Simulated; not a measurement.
**CHClFI: harmonic frequencies at the relaxed geometry from a Python script**

At which frequencies does CHClFI vibrate? Wanted for CHClFI: harmonic frequencies at the relaxed geometry. SMILES: FC(Cl)I.

Computed with an electronic-structure code, driven from Python. Level of theory: CAM-B3LYP/def2-SVP.

**1. The structure**

Bond lengths: F1–C2 1.360 Å, C2–Cl3 1.772 Å, C2–I4 2.087 Å, C2–H5 1.093 Å. Angles: F1–C2–Cl3 109.0°, F1–C2–I4 109.1°, F1–C2–H5 108.0°, Cl3–C2–I4 109.1°, Cl3–C2–H5 108.3°, I4–C2–H5 113.3°.

No structure file is read: the coordinates are typed or built in the script.

**2. The script**

freq_chclfi.py reads:

```python
"""Harmonic frequencies of CHClFI at its relaxed geometry."""

import dft as az
from ase import Atoms
import numpy as np

atoms = Atoms(["F", "C", "Cl", "I", "H"], positions=[
    (-0.3644, -1.1133, -0.7971),
    (-0.0816, -0.1238, 0.0915),
    (-1.1689, 1.2439, -0.2028),
    (1.8905, 0.5, -0.1883),
    (-0.2755, -0.5068, 1.0967),
])
molecule = az.Crystal.molecule_from_ase(atoms)

setup = (
    molecule.calculation()
    .basis(gaussian="def2-SVP")
    .functional("cam_b3lyp")
)
symbols = [site.symbol for site in molecule.cartesian_sites]
start = np.array([site.position_ang for site in molecule.cartesian_sites], dtype=float)
rep = setup.relax(force_tolerance=0.003).run(threads=1, backend="cpu").report
end = np.array(rep["positions_ang"])

print("final positions (A) and the move of each atom")
for symbol, xyz, old in zip(symbols, end, start):
    print(f"{symbol:2s} {xyz[0]:10.5f} {xyz[1]:10.5f} {xyz[2]:10.5f}   {np.linalg.norm(xyz - old):7.4f}")

# frequencies need a stationary point, so they are taken at the relaxed geometry
minimum = az.Crystal.molecule()
for symbol, place in zip(symbols, end):
    minimum = minimum.atom(symbol, place.tolist())
vibrating = (
    minimum.calculation()
    .basis(gaussian="def2-SVP")
    .functional("cam_b3lyp")
    .phonons(temperatures=(298.15, 498.15, 100))
)
vib = vibrating.run(threads=1, backend="cpu").report["vibrations"]
sums = vib["harmonic_sums"]
modes = [m["omega_inv_cm"] for m in sums["modes_at_gamma"] if m["rigid_motion"] == "no"]
print("frequencies (1/cm):", " ".join(f"{w:.0f}" for w in modes))
print("imaginary modes:", sum(w < 0 for w in modes), " zero-point energy:", round(sums["zero_point_energy_ev"], 4), "eV")
print("T (K)   F_vib (eV)   S_vib (meV/K)   C_vib (meV/K)")
for row in zip(sums["temperatures_k"], sums["vibrational_free_energy_ev"], vib["entropy_ev_per_k"], vib["heat_capacity_ev_per_k"]):
    print(f"{row[0]:6.1f} {row[1]:11.4f} {1000 * row[2]:13.4f} {1000 * row[3]:15.4f}")
```

**3. What the engine is handed**

The engine receives this input (first run):

```yaml
crystal:
  periodic: [false, false, false]
  atoms:
    - { symbol: F, position_ang: [-0.3644, -1.1133, -0.7971] }
    - { symbol: C, position_ang: [-0.0816, -0.1238, 0.0915] }
    - { symbol: Cl, position_ang: [-1.1689, 1.2439, -0.2028] }
    - { symbol: I, position_ang: [1.8905, 0.5, -0.1883] }
    - { symbol: H, position_ang: [-0.2755, -0.5068, 1.0967] }
basis:
  gaussian:
    orbitals: def2-SVP
hamiltonian:
  xc: cam_b3lyp
relax:
  f_tol: 0.003
```

**4. The run**

Started as:

```bash
$ python freq_chclfi.py
```

The log of the run:

```text
final positions (A) and the move of each atom
F    -0.38313   -1.10449   -0.80000    0.0209
C    -0.11670   -0.11837    0.05941    0.0479
Cl   -1.22738    1.22409   -0.19443    0.0623
I     1.95812    0.47319   -0.15471    0.0801
H    -0.23082   -0.47443    1.08974    0.0556
frequencies (1/cm): 194 274 424 597 793 1166 1199 1342 3170
imaginary modes: 0  zero-point energy: 0.5677 eV
T (K)   F_vib (eV)   S_vib (meV/K)   C_vib (meV/K)
 298.1      0.5411        0.2351          0.3145
 398.1      0.5124        0.3382          0.3994
 498.1      0.4737        0.4351          0.4657
```

It took 2.1 min on 1 thread of Arm Neoverse V1, shared host; peak memory 0.26 GiB.

**5. What changed from run to run**

The engine's inputs for the other runs:

Run 2, against run 1:

```diff
@@ -4,5 +4,5 @@
-    - { symbol: F, position_ang: [-0.3644, -1.1133, -0.7971] }
-    - { symbol: C, position_ang: [-0.0816, -0.1238, 0.0915] }
-    - { symbol: Cl, position_ang: [-1.1689, 1.2439, -0.2028] }
-    - { symbol: I, position_ang: [1.8905, 0.5, -0.1883] }
-    - { symbol: H, position_ang: [-0.2755, -0.5068, 1.0967] }
+    - { symbol: F, position_ang: [-0.38312678589105714, -1.1044864317789294, -0.8000037999564641] }
+    - { symbol: C, position_ang: [-0.11669669455582182, -0.1183654950747132, 0.05941305357050308] }
+    - { symbol: Cl, position_ang: [-1.2273762210781123, 1.224086591111345, -0.19443244655030864] }
+    - { symbol: I, position_ang: [1.9581153447880593, 0.47319412830961394, -0.15471413254717847] }
+    - { symbol: H, position_ang: [-0.2308156432630682, -0.4744287925673164, 1.089737325483448] }
@@ -14,2 +14,5 @@
-relax:
-  f_tol: 0.003
+phonons:
+  temperatures:
+    t_min: 298.15
+    t_max: 498.15
+    t_step: 100.0
```

**6. Run by run**

From the records of these 2 runs:

```tsv
run	kind of run	energy from run 1 (eV)	SCF cycles in all	CPU time (s)
1	relaxation	0.0000	71	37
2	phonons	0.0000	196	88
```

**7. Path of the relaxation of run 1**

The steps of the relaxation:

```csv
step,energy from step 1 (eV),largest force component (eV/Å)
1,0.0000,1.1972
2,-0.0200,0.7955
3,-0.0725,0.6013
4,-0.0821,0.2374
5,-0.0836,0.0391
6,-0.0837,0.0193
7,-0.0837,0.0013
```

Step 1 is the start.

Before: Bond lengths: F1–C2 1.360 Å, C2–Cl3 1.772 Å, C2–I4 2.087 Å, C2–H5 1.093 Å. Angles: F1–C2–Cl3 109.0°, F1–C2–I4 109.1°, F1–C2–H5 108.0°, Cl3–C2–I4 109.1°, Cl3–C2–H5 108.3°, I4–C2–H5 113.3°.

After: Bond lengths: F1–C2 1.335 Å, C2–Cl3 1.761 Å, C2–I4 2.168 Å, C2–H5 1.096 Å. Angles: F1–C2–Cl3 110.2°, F1–C2–I4 109.2°, F1–C2–H5 110.1°, Cl3–C2–I4 112.4°, Cl3–C2–H5 108.5°, I4–C2–H5 106.3°.

**8. Harmonic frequencies**

Frequencies (cm⁻¹; negative: imaginary): 194, 274, 424, 597, 793, 1166, 1199, 1342, 3170.

**9. Results**

```
                             quantity        value
                        runs compared            2
     moves of the relaxation of run 1            6
               energy gained in run 1     0.084 eV
last largest force component of run 1  0.0013 eV/Å
                    highest frequency    3170 cm⁻¹
                      imaginary modes            0
                    zero-point energy     0.568 eV
```

In words: Run 1: The relaxation took 6 moves; the largest shift is 0.080 Å, of atom 4 (I). All frequencies are real, so the geometry is a minimum. The values are harmonic; measured fundamentals also hold anharmonic shifts, mostly downward for stretches. Reading the output:
- The frequencies are harmonic and unscaled, in a modest basis.
- def2 sets replace the cores of elements past krypton by effective core potentials.
